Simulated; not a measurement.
# C2H6AlClO: ladder of methods at one geometry

How do the methods compare on C2H6AlClO, in result and in cost? Wanted for C2H6AlClO: a ladder of methods at one geometry.

Program: an electronic-structure code through its Python package. The levels of theory stand in the script. These are calculated values, not measurements.

## (1) The system

Bond lengths: C1–C2 1.461 Å, C2–Al3 1.985 Å, Al3–O4 1.843 Å, Al3–Cl5 2.216 Å, C1–H6 1.155 Å, C1–H7 1.135 Å, C1–H8 1.084 Å, C2–H9 1.086 Å, C2–H10 1.117 Å, O4–H11 1.070 Å. Angles (14 of 16 angles, heavy atoms first): C1–C2–Al3 111.6°, C2–Al3–O4 121.4°, C2–Al3–Cl5 120.1°, O4–Al3–Cl5 118.4°, C1–C2–H9 110.4°, C1–C2–H10 110.2°, Al3–C2–H9 107.2°, Al3–C2–H10 107.6°, C2–C1–H6 112.9°, C2–C1–H7 111.0°, C2–C1–H8 113.3°, Al3–O4–H11 101.9°, H9–C2–H10 109.7°, H6–C1–H7 104.0°.

No structure file is read: the coordinates are typed or built in the script.

## (2) Script

The input, methods_c2h6alclo.py:

```python
'''C2H6AlClO at several levels of theory.'''

from pathlib import Path

import dft as az
import numpy as np

geometry_ang = [
    ('C', (-0.8878, -0.2442, -1.2136)),
    ('C', (0.2189, -0.7639, -0.4147)),
    ('Al', (0.8608, 0.575, 0.9028)),
    ('O', (0.9234, 0.1944, 2.7047)),
    ('Cl', (1.6598, 2.5216, 0.2092)),
    ('H', (-0.6127, 0.7191, -1.7879)),
    ('H', (-1.756, 0.0681, -0.5528)),
    ('H', (-1.2456, -0.9459, -1.959)),
    ('H', (1.0607, -1.0163, -1.052)),
    ('H', (-0.1072, -1.6682, 0.1548)),
    ('H', (-0.0488, 0.5034, 3.0291)),
]
geometry = az.Crystal.molecule()
for symbol, xyz in geometry_ang:
    geometry = geometry.atom(symbol, xyz)

setup = geometry.calculation().basis(gaussian='def2-SVP')

print('functional    E (Ha)        dipole (D)   HOMO (eV)  LUMO (eV)')
for name in ['revpbe', 'hf', 'pbe', 'cam_b3lyp']:
    report = setup.functional(name).forces().orbitals().run(threads=1, pin='off', runs_dir='runs').report
    lines = Path(report['orbitals_path']).read_text().splitlines()
    field_of = lambda key: [line.split('=')[1].strip() for line in lines if line.startswith(key)]
    orbitals = [(27.211386 * float(e), s, float(n)) for e, s, n in zip(field_of('Ene='), field_of('Spin='), field_of('Occup='))]
    homo = max(e for e, _, n in orbitals if n > 0.5)
    lumo = min(e for e, _, n in orbitals if n < 0.5)
    dipole = 4.803205 * np.linalg.norm(report['charge_distribution']['dipole_moment_e_ang'])
    print(f'{name:10s} {report["free_energy_ev"] / 27.211386246:14.6f} {dipole:9.3f} {homo:11.3f} {lumo:10.3f}')
```

## (3) What the engine is handed

The package turns the script's settings into the engine's input (first run):

```yaml
crystal:
  periodic: [false, false, false]
  atoms:
    - { symbol: C, position_ang: [-0.8878, -0.2442, -1.2136] }
    - { symbol: C, position_ang: [0.2189, -0.7639, -0.4147] }
    - { symbol: Al, position_ang: [0.8608, 0.575, 0.9028] }
    - { symbol: O, position_ang: [0.9234, 0.1944, 2.7047] }
    - { symbol: Cl, position_ang: [1.6598, 2.5216, 0.2092] }
    - { symbol: H, position_ang: [-0.6127, 0.7191, -1.7879] }
    - { symbol: H, position_ang: [-1.756, 0.0681, -0.5528] }
    - { symbol: H, position_ang: [-1.2456, -0.9459, -1.959] }
    - { symbol: H, position_ang: [1.0607, -1.0163, -1.052] }
    - { symbol: H, position_ang: [-0.1072, -1.6682, 0.1548] }
    - { symbol: H, position_ang: [-0.0488, 0.5034, 3.0291] }
basis:
  gaussian:
    orbitals: def2-SVP
hamiltonian:
  xc: revpbe
output:
  orbitals: {}
  forces: true
```

## (4) The run

On the command line:

```bash
python methods_c2h6alclo.py
```

Output:

```text
functional    E (Ha)        dipole (D)   HOMO (eV)  LUMO (eV)
revpbe        -857.252751     2.599      -6.410     -1.810
hf            -855.269328     2.915     -11.065      1.740
pbe           -856.919125     2.609      -6.448     -1.929
cam_b3lyp     -857.378686     2.705      -9.215     -0.191
```

Run time: 9.6 s. Hardware: 1 thread of Intel Xeon 6975P-C (Granite Rapids), shared host; peak memory 0.33 GiB.

## (5) What changed from run to run

The engine's inputs for the other runs:

Run 2, against run 1:

```diff
@@ -19 +19 @@
-  xc: revpbe
+  xc: hf
```

Run 3, against run 1:

```diff
@@ -19 +19 @@
-  xc: revpbe
+  xc: pbe
```

Run 4, against run 1:

```diff
@@ -19 +19 @@
-  xc: revpbe
+  xc: cam_b3lyp
```

Lines on the test bed's own set-up are left out of the output.

## (6) What each run gave

One row for each of the 4 runs:

```
run  functional  energy (eV)  SCF cycles  CPU time (s)
  1      revpbe  -23327.0357          20             2
  2          hf  -23273.0640          11           1.3
  3         pbe  -23317.9573          20             2
  4   cam_b3lyp  -23330.4626          18           3.7
```

Totals under unlike functionals or potentials can't be compared directly.

The fields below are those of run 1.

## (7) Pictures from the orbitals

The fields below are evaluated on a grid from the run's orbitals.

Frontier orbitals at revPBE/def2-SVP, with the share of their density that lies nearest to each atom:

```
orbital  energy (eV)                      lies on
 HOMO-1        -6.80   O4 39 %; Cl5 28 %; C2 11 %
   HOMO        -6.41    O4 48 %; C2 19 %; Al3 7 %
   LUMO        -1.81  Al3 38 %; H11 18 %; O4 11 %
```

ELF in a plane through or near 3 of the atoms.

Ten even steps from ' ' (0.00) to '@' (1.00):
```
                                                        
                                                        
                              ..------::..              
                          ..--++######**++--..          
                          ::++##%%####%%##++--          
              ..**##**..  ..++##%%==++%%%%++--          
              **@@@@@@##    ::**##%%%%%%**==::          
              **@@@@@@@@::    --**##**++::              
            ..::##@@@@%%::  ::..    ..::....            
        --%%%%%%##::--====--++--  ..  ==++====::        
        ##@@@@@@@@::::==++==**++..  --****##**--..      
        ++@@@@@@@@**====::::::--::--==**##%%##--..      
          ++####--      ......    ..::++##**++..        
                        ::::..        ..::....          
                        ....                            
                                                        
                                                        
                                                        
                                                        
                                                        
```
The map spans 10.7 Å across and 10.3 Å up, centred on the molecule. Atoms in the plane (x, y in Å): C1 (-1.5, 0.0), H6 (-1.6, 1.2), H8 (-2.5, -0.3).

On the surface of density 0.002 e/bohr³ the electrostatic potential runs from -1.53 V near O4 to 3.12 V near Al3.

## (8) What came out

```
                                         quantity    value
                                    runs compared        4
HOMO-LUMO gap of the mean field (revPBE/def2-SVP)  4.60 eV
```

What this shows: All 4 runs converged (11 to 20 cycles). The geometry is a force-field or estimated start, not a minimum of this method, and the basis set is short of its limit. A lower total doesn't mark the better method: functionals have no common bound, and MP2 and coupled cluster aren't variational. Levels such as HOMO and LUMO are orbital energies: with these approximate functionals they aren't the ionisation energy and electron affinity, and their gap isn't the fundamental gap.
